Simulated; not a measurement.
# BeH2 (fluorite type): Wannier inputs, tried as typed

Aim: run 3 Wannier inputs for BeH2 (fluorite type) as typed, and read from each log whether it ends well.

Method: plane waves, PAW; the settings change from run to run, as each input shows.

1 further run of the same task is left out (it didn't finish). Runs told in other sessions of the task aren't counted.

### 1 The system as given

Symmetry: Fm-3m, No. 225, cubic system. Conventional cell: a = 3.950 Å, b = 3.950 Å, c = 3.950 Å, α = 90.00°, β = 90.00°, γ = 90.00°. Be (site symmetry m-3m) is surrounded by 8 H at 1.71 Å. Around H (site symmetry -43m) lie 4 Be at 1.71 Å.

Coordinates:

```
CELL_PARAMETERS angstrom
0.00000 1.97495 1.97495
1.97495 0.00000 1.97495
1.97495 1.97495 0.00000
ATOMIC_POSITIONS crystal
Be 0.00000 0.00000 0.00000
H 0.25000 0.25000 0.25000
H 0.75000 0.75000 0.75000
```

The cell was relaxed beforehand with r2SCAN; those runs aren't shown.

### 2 Try 1

input.yaml

```yaml
crystal:
  lattice:
    - [0.0, 1.9749473532, 1.9749473532]
    - [1.9749473532, 0.0, 1.9749473532]
    - [1.9749473532, 1.9749473532, 0.0]
  atoms:
    - { symbol: Be, position: [0.0, 0.0, 0.0] }
    - { symbol: H, position: [0.25, 0.25, 0.25] }
    - { symbol: H, position: [0.75, 0.75, 0.75] }
kpoints:
  mp_grid: { grid: [8, 8, 8] }
  band_path:
    path:
      - [[0.0, 0.0, 0.0], [0.5, 6.708010349828e-34, 0.5], [0.625, 0.25, 0.625]]
      - [[0.375, 0.375, 0.75], [0.0, 0.0, 0.0], [0.5, 0.5, 0.5], [0.5, 0.25, 0.75], [0.5, 6.708010349828e-34, 0.5]]
    npoints: 10
hamiltonian:
  xc: pbe
scf:
  occupations: { method: fermi_dirac, width: 0.02 }
  n_extra_bands: 6
output:
  forces: false
  stress: false
  eigenvalues: true
  wannier:
    kmesh: [8, 8, 8]
    projections: [{ species: Be, l: s, shell: 2 }]
    minimise: true
    write_hr: true
    conv_tol: 1.0e-08
    max_iter: 3000
    disentanglement: { window: [0.03, 22.03], frozen_window: [8.03, 9.33] }
  write_density: true
  write_potential: true
  elf: true
  volumetric_format: npy
```

Run with:

```console
> dft run input.yaml --threads 4 --pin off --max-ram 3686MiB --backend cpu --events-out ev --progress --plain --runs-dir out
```

What it wrote:

```text
Warning: RAYON_NUM_THREADS=4 ignored (pool sized by the plan → 4); use --threads N
scf.n_extra_bands = 6 over 2 filled bands (N_el = 4.0): the run solves 8 bands
Engine: dft, aarch64-unknown-linux-gnu
Pseudopotentials: kind: paw
Pseudopotential: Be, paw, valence charge 2, recommended cutoff 420 eV (normal), Be.paw
Pseudopotential: H, paw, valence charge 1, recommended cutoff 420 eV (normal), H.paw
Functional definition: PBE
  parameter kappa = 0.804
  parameter beta = 0.06672455060314922
  exchange = pbe_x(kappa = kappa, mu = beta*pi^2/3)
  correlation = pbe_c(beta = beta)
Crystal: 3 atoms, lattice volume = 15.406 Å³
Basis set: ecut = 420 eV, 307 PW (Γ)
Bands: 8, of which v1, the nominal top of the filled ones, is band 2 counted from 1 (1 counted from 0)
Symmetry: 48 space group operations
Space group: Fm-3m (ITA 225), of the structure as read, at distance tolerance 2.5e-5 Å
k-points: 29 of 512
Non-local potential: Be, projectors of the file, l = 0: 2, l = 1: 2, l = 2: 1
Non-local potential: H, projectors of the file, l = 0: 2, l = 1: 1
PAW form: soft (Blöchl's): semilocal exchange-correlation on the pseudo side does not see the compensation charge
PAW one-centre angular grid: Be, 110 points (default); XC on 64 Gauss nodes
PAW one-centre angular grid: H, 110 points (default); XC on 64 Gauss nodes
Initial density: superposition of atomic densities (neutral atoms: chi_scale 0, normalization atom), corrected by the library's trained network
Initial wavefunctions: pseudopotential atomic-orbital guess
Functional: x = pbe(κ = 0.804, μ = 0.2195149727645171), c = pbe(β = 0.06672455060314922)
SCF iter   1: F=—  HF=-123.146840 eV  |F-HF|=—  |Δ(HF+E_count)|=         —  Δρ=3.92e-3  dr2=2.30e-3  ethr=1.77e-3  ⟨swp⟩=5.6  Hψ=1751  notcnv=0
preconditioner: auto → none  [insulator: Δε(μ)=0.352 eV  Ē_g=17.841 eV  σ=0.020 eV  W_gap=1.00  n_scr=0 (ndim 8)  ℏωp=18.9 eV  f_vac=0.000  D(μ)=0.00/eV (n_scr^D=0)  ε∞_Penn≈2.1]
SCF iter   2: F=—  HF=-123.148192 eV  |F-HF|=—  |Δ(HF+E_count)|=   1.35e-3  Δρ=1.99e-3  dr2=6.10e-4  ethr=5.76e-5  ⟨swp⟩=2.4  Hψ=575  notcnv=0  defer=44
SCF iter   3: F=—  HF=-123.148646 eV  |F-HF|=—  |Δ(HF+E_count)|=   4.54e-4  Δρ=1.17e-4  dr2=8.14e-7  ethr=1.53e-5  ⟨swp⟩=2.5  Hψ=348  notcnv=0  defer=48
SCF iter   4: F=—  HF=-123.148646 eV  |F-HF|=—  |Δ(HF+E_count)|=   1.86e-7  Δρ=1.94e-5  dr2=5.36e-8  ethr=2.04e-8  ⟨swp⟩=1.3  Hψ=193  notcnv=0  defer=48
iter 5 did not close the SCF: its close was put off for the readings that it lacked (scf_convergence_deferred on its scf_iter line)
SCF iter   5: F=-123.148646 eV  HF=-123.148646 eV  |F-HF|=1.08e-9  |Δ(HF+E_count)|=   4.46e-8  Δρ=2.21e-6  dr2=5.34e-10  ethr=1.34e-9  ⟨swp⟩=2.0  Hψ=219  notcnv=0  defer=48
SCF iter   6: F=-123.148646 eV  HF=-123.148646 eV  |F-HF|=6.38e-12  |Δ(HF+E_count)|=   1.19e-9  Δρ=1.46e-7  dr2=1.59e-12  ethr=1.34e-11  ⟨swp⟩=4.0  Hψ=997  notcnv=0
SCF 1 converged in 6 iterations: F = -123.148646 eV  dr2 = 1.59e-12
NSCF: frozen V_eff on 62 k-points
NSCF: frozen V_eff on 32 k-points
the Wannier pass solved 32 of the 512 points of its mesh, and has the states at the others by symmetry: states obtained by the crystal's operations at points that were solved too leave a residual of 2.06e-13 eV (read by the count's bands and the next), within 5.56e-6 eV
NSCF: frozen V_eff on 32 k-points
the Wannier pass solved 32 of the 512 points of its mesh, and has the states at the others by symmetry: states obtained by the crystal's operations at points that were solved too leave a residual of 1.95e-13 eV (read by the count's bands and the next), within 5.56e-6 eV
SCF converged after 6 iterations
Free energy (F): -123.148646 eV
Harris-Foulkes:  -123.148646 eV  (|F-HF|=6.38e-12)
Internal energy: -123.148641 eV  (E = F + TS)
E sigma→0 (E₀):  -123.148644 eV
Entropy (-TS):   -0.000005 eV (-0.002 meV/atom)
Fermi energy:    6.322104 eV
--- Per-component energies (eV) ---
  E_band       = -2.234017
  E_kinetic    = 47.604677
  E_local      = -17.482084  (includes V_loc(G=0)·N_el)
  E_nonlocal   = 6.931055
  E_hartree    = 3.671546
  E_xc         = -37.744661
  E_vxc        = -44.169037  (∫ρ·V_xc dr)
  E_paw        = -60.316614  (= ΣΔE_a)
  E_vpaw       = -2.459347  (= ΣTr[D̂ρ^β])
  E_aug_tail   = -0.002375  (compensation charges beyond the density's cutoff)
  E_ewald      = -65.810186
  E_smearing   = -0.000005  (= −TS)
  E_closure    = 0.000000  (closes the sum)
  Σ components = -123.148646   (vs F -123.148646, Δ=0.00e0)
--- Band table (eV; the first three rows and the last of 29) ---
  k-point 0: bands = ["-7.7754", "10.0338", "15.6366", "15.6366", "15.6366", "21.1885", "21.1885", "21.1885"]
  k-point 1: bands = ["-7.4060", "8.7640", "14.2632", "15.0878", "15.0878", "22.0904", "22.0904", "23.2904"]
  k-point 2: bands = ["-6.2973", "5.2740", "14.2241", "14.2241", "14.2413", "20.7874", "22.2874", "22.2874"]
  k-point 28: bands = ["-0.0414", "-0.0414", "6.1167", "7.3817", "18.1078", "18.1078", "20.3864", "27.9373"]
WARN: one of the run's output files is refused, and neither it nor the files that depend on it are written in full: <dir> frozen window holds 2 > num_wann = 1 bands at ik = 36 (ik counts from 0, the k-points of the .win, .mmn and .eig files from 1)
Error: frozen window holds 2 > num_wann = 1 bands at ik = 36 (ik counts from 0, the k-points of the .win, .mmn and .eig files from 1)
```

Run time: 0.67 s. Hardware: 4 threads of Arm Neoverse V1, shared host; peak memory 0.26 GiB.

What is wrong: It ended in an error. The frozen window holds more states than there are functions. To mend it, project on all shells that make up the frozen bands, or narrow the frozen window.

### 3 Try 2

input.yaml, as its differences from that of step 2:

```diff
@@ -27,3 +27,3 @@
     kmesh: [8, 8, 8]
-    projections: [{ species: Be, l: s, shell: 2 }]
+    projections: []
     minimise: true
@@ -31,7 +31,3 @@
     conv_tol: 1.0e-08
-    max_iter: 3000
-    disentanglement: { window: [0.03, 22.03], frozen_window: [8.03, 9.33] }
-  write_density: true
-  write_potential: true
-  elf: true
-  volumetric_format: npy
+    max_iter: 1000
+    disentanglement: { window: [-15.97, 26.03], frozen_window: [2.03, 11.53] }
```

Run with:

```console
> dft run input.yaml --threads 4 --pin off --max-ram 3686MiB --backend cpu --events-out ev --progress --plain --runs-dir out
```

What it wrote:

```text
Error: invalid value for `output.wannier.projections`: must list at least one trial orbital
```

Run time: 0.05 s. Hardware: 4 threads of Arm Neoverse V1, shared host; peak memory 0.066 GiB.

What is wrong: The program refused the input. No trial orbital is listed. Fix: list the trial orbitals.

### 4 Try 3

input.yaml, as its differences from that of step 3:

```diff
@@ -27,3 +27,3 @@
     kmesh: [8, 8, 8]
-    projections: []
+    projections: [{ species: H, l: s, shell: 1 }]
     minimise: true
@@ -32,2 +32,2 @@
     max_iter: 1000
-    disentanglement: { window: [-15.97, 26.03], frozen_window: [2.03, 11.53] }
+    disentanglement: { window: [-15.01, 28.72], frozen_window: [4.66, 12.04] }
```

Run with:

```console
> dft run input.yaml --threads 4 --pin off --max-ram 3686MiB --backend cpu --events-out ev --progress --plain --runs-dir out
```

What it wrote:

```text
Warning: RAYON_NUM_THREADS=4 ignored (pool sized by the plan → 4); use --threads N
scf.n_extra_bands = 6 over 2 filled bands (N_el = 4.0): the run solves 8 bands
[... 9 set-up lines as earlier in the session ...]
Crystal: 3 atoms, lattice volume = 15.406 Å³
Basis set: ecut = 420 eV, 307 PW (Γ)
Bands: 8, of which v1, the nominal top of the filled ones, is band 2 counted from 1 (1 counted from 0)
[... 2 set-up lines as earlier in the session ...]
k-points: 29 of 512
[... 8 set-up lines as earlier in the session ...]
SCF iter   1: F=—  HF=-123.146840 eV  |F-HF|=—  |Δ(HF+E_count)|=         —  Δρ=3.92e-3  dr2=2.30e-3  ethr=1.77e-3  ⟨swp⟩=5.6  Hψ=1751  notcnv=0
preconditioner: auto → none  [insulator: Δε(μ)=0.352 eV  Ē_g=17.841 eV  σ=0.020 eV  W_gap=1.00  n_scr=0 (ndim 8)  ℏωp=18.9 eV  f_vac=0.000  D(μ)=0.00/eV (n_scr^D=0)  ε∞_Penn≈2.1]
SCF iter   2: F=—  HF=-123.148192 eV  |F-HF|=—  |Δ(HF+E_count)|=   1.35e-3  Δρ=1.99e-3  dr2=6.10e-4  ethr=5.76e-5  ⟨swp⟩=2.4  Hψ=575  notcnv=0  defer=44
SCF iter   3: F=—  HF=-123.148646 eV  |F-HF|=—  |Δ(HF+E_count)|=   4.54e-4  Δρ=1.17e-4  dr2=8.14e-7  ethr=1.53e-5  ⟨swp⟩=2.5  Hψ=348  notcnv=0  defer=48
SCF iter   4: F=—  HF=-123.148646 eV  |F-HF|=—  |Δ(HF+E_count)|=   1.86e-7  Δρ=1.94e-5  dr2=5.36e-8  ethr=2.04e-8  ⟨swp⟩=1.3  Hψ=193  notcnv=0  defer=48
iter 5 did not close the SCF: its close was put off for the readings that it lacked (scf_convergence_deferred on its scf_iter line)
SCF iter   5: F=-123.148646 eV  HF=-123.148646 eV  |F-HF|=1.08e-9  |Δ(HF+E_count)|=   4.46e-8  Δρ=2.21e-6  dr2=5.34e-10  ethr=1.34e-9  ⟨swp⟩=2.0  Hψ=219  notcnv=0  defer=48
SCF iter   6: F=-123.148646 eV  HF=-123.148646 eV  |F-HF|=6.38e-12  |Δ(HF+E_count)|=   1.19e-9  Δρ=1.46e-7  dr2=1.59e-12  ethr=1.34e-11  ⟨swp⟩=4.0  Hψ=997  notcnv=0
SCF 1 converged in 6 iterations: F = -123.148646 eV  dr2 = 1.59e-12
NSCF: frozen V_eff on 62 k-points
NSCF: frozen V_eff on 32 k-points
the Wannier pass solved 32 of the 512 points of its mesh, and has the states at the others by symmetry: states obtained by the crystal's operations at points that were solved too leave a residual of 2.06e-13 eV (read by the count's bands and the next), within 5.56e-6 eV
NSCF: frozen V_eff on 32 k-points
the Wannier pass solved 32 of the 512 points of its mesh, and has the states at the others by symmetry: states obtained by the crystal's operations at points that were solved too leave a residual of 1.95e-13 eV (read by the count's bands and the next), within 5.56e-6 eV
NSCF: frozen V_eff on 32 k-points
the Wannier pass solved 32 of the 512 points of its mesh, and has the states at the others by symmetry: states obtained by the crystal's operations at points that were solved too leave a residual of 2.33e-13 eV (read by the count's bands and the next), within 5.56e-6 eV
SCF converged after 6 iterations
Free energy (F): -123.148646 eV
Harris-Foulkes:  -123.148646 eV  (|F-HF|=6.38e-12)
Internal energy: -123.148641 eV  (E = F + TS)
E sigma→0 (E₀):  -123.148644 eV
Entropy (-TS):   -0.000005 eV (-0.002 meV/atom)
Fermi energy:    6.322104 eV
--- Per-component energies (eV) ---
  E_band       = -2.234017
  E_kinetic    = 47.604677
  E_local      = -17.482084  (includes V_loc(G=0)·N_el)
  E_nonlocal   = 6.931055
  E_hartree    = 3.671546
  E_xc         = -37.744661
  E_vxc        = -44.169037  (∫ρ·V_xc dr)
  E_paw        = -60.316614  (= ΣΔE_a)
  E_vpaw       = -2.459347  (= ΣTr[D̂ρ^β])
  E_aug_tail   = -0.002375  (compensation charges beyond the density's cutoff)
  E_ewald      = -65.810186
  E_smearing   = -0.000005  (= −TS)
  E_closure    = 0.000000  (closes the sum)
  Σ components = -123.148646   (vs F -123.148646, Δ=0.00e0)
--- Band table (eV; the first three rows and the last of 29) ---
  k-point 0: bands = ["-7.7754", "10.0338", "15.6366", "15.6366", "15.6366", "21.1885", "21.1885", "21.1885"]
  k-point 1: bands = ["-7.4060", "8.7640", "14.2632", "15.0878", "15.0878", "22.0904", "22.0904", "23.2904"]
  k-point 2: bands = ["-6.2973", "5.2740", "14.2241", "14.2241", "14.2413", "20.7874", "22.2874", "22.2874"]
  k-point 28: bands = ["-0.0414", "-0.0414", "6.1167", "7.3817", "18.1078", "18.1078", "20.3864", "27.9373"]
WARN: one of the run's output files is refused, and neither it nor the files that depend on it are written in full: <dir> frozen window holds 3 > num_wann = 2 bands at ik = 18 (ik counts from 0, the k-points of the .win, .mmn and .eig files from 1)
Error: frozen window holds 3 > num_wann = 2 bands at ik = 18 (ik counts from 0, the k-points of the .win, .mmn and .eig files from 1)
```

Run time: 0.98 s. Hardware: 4 threads of Arm Neoverse V1, shared host; peak memory 0.29 GiB.

What is wrong: The run stopped with an error. The frozen window holds more states than there are functions. Cure: project on all shells that make up the frozen bands, or narrow the frozen window.

### 5 How the runs ended

| try | settings | ended | fault | time |
| --- | --- | --- | --- | --- |
| 1 | PBE, 1 functions, 8×8×8, window 0.03 to 22.03 eV, frozen 8.03 to 9.33 eV | stopped by an error | the frozen window holds more states than there are functions | 0.67 s |
| 2 | PBE, 0 functions, 8×8×8, window -15.97 to 26.03 eV, frozen 2.03 to 11.53 eV | refused | no trial orbital is listed | 0.05 s |
| 3 | PBE, 2 functions, 8×8×8, window -15.01 to 28.72 eV, frozen 4.66 to 12.04 eV | stopped by an error | the frozen window holds more states than there are functions | 0.98 s |

In words: 2 stopped by an error, 1 refused. No run passed without a fault or warning, so no result is quoted.
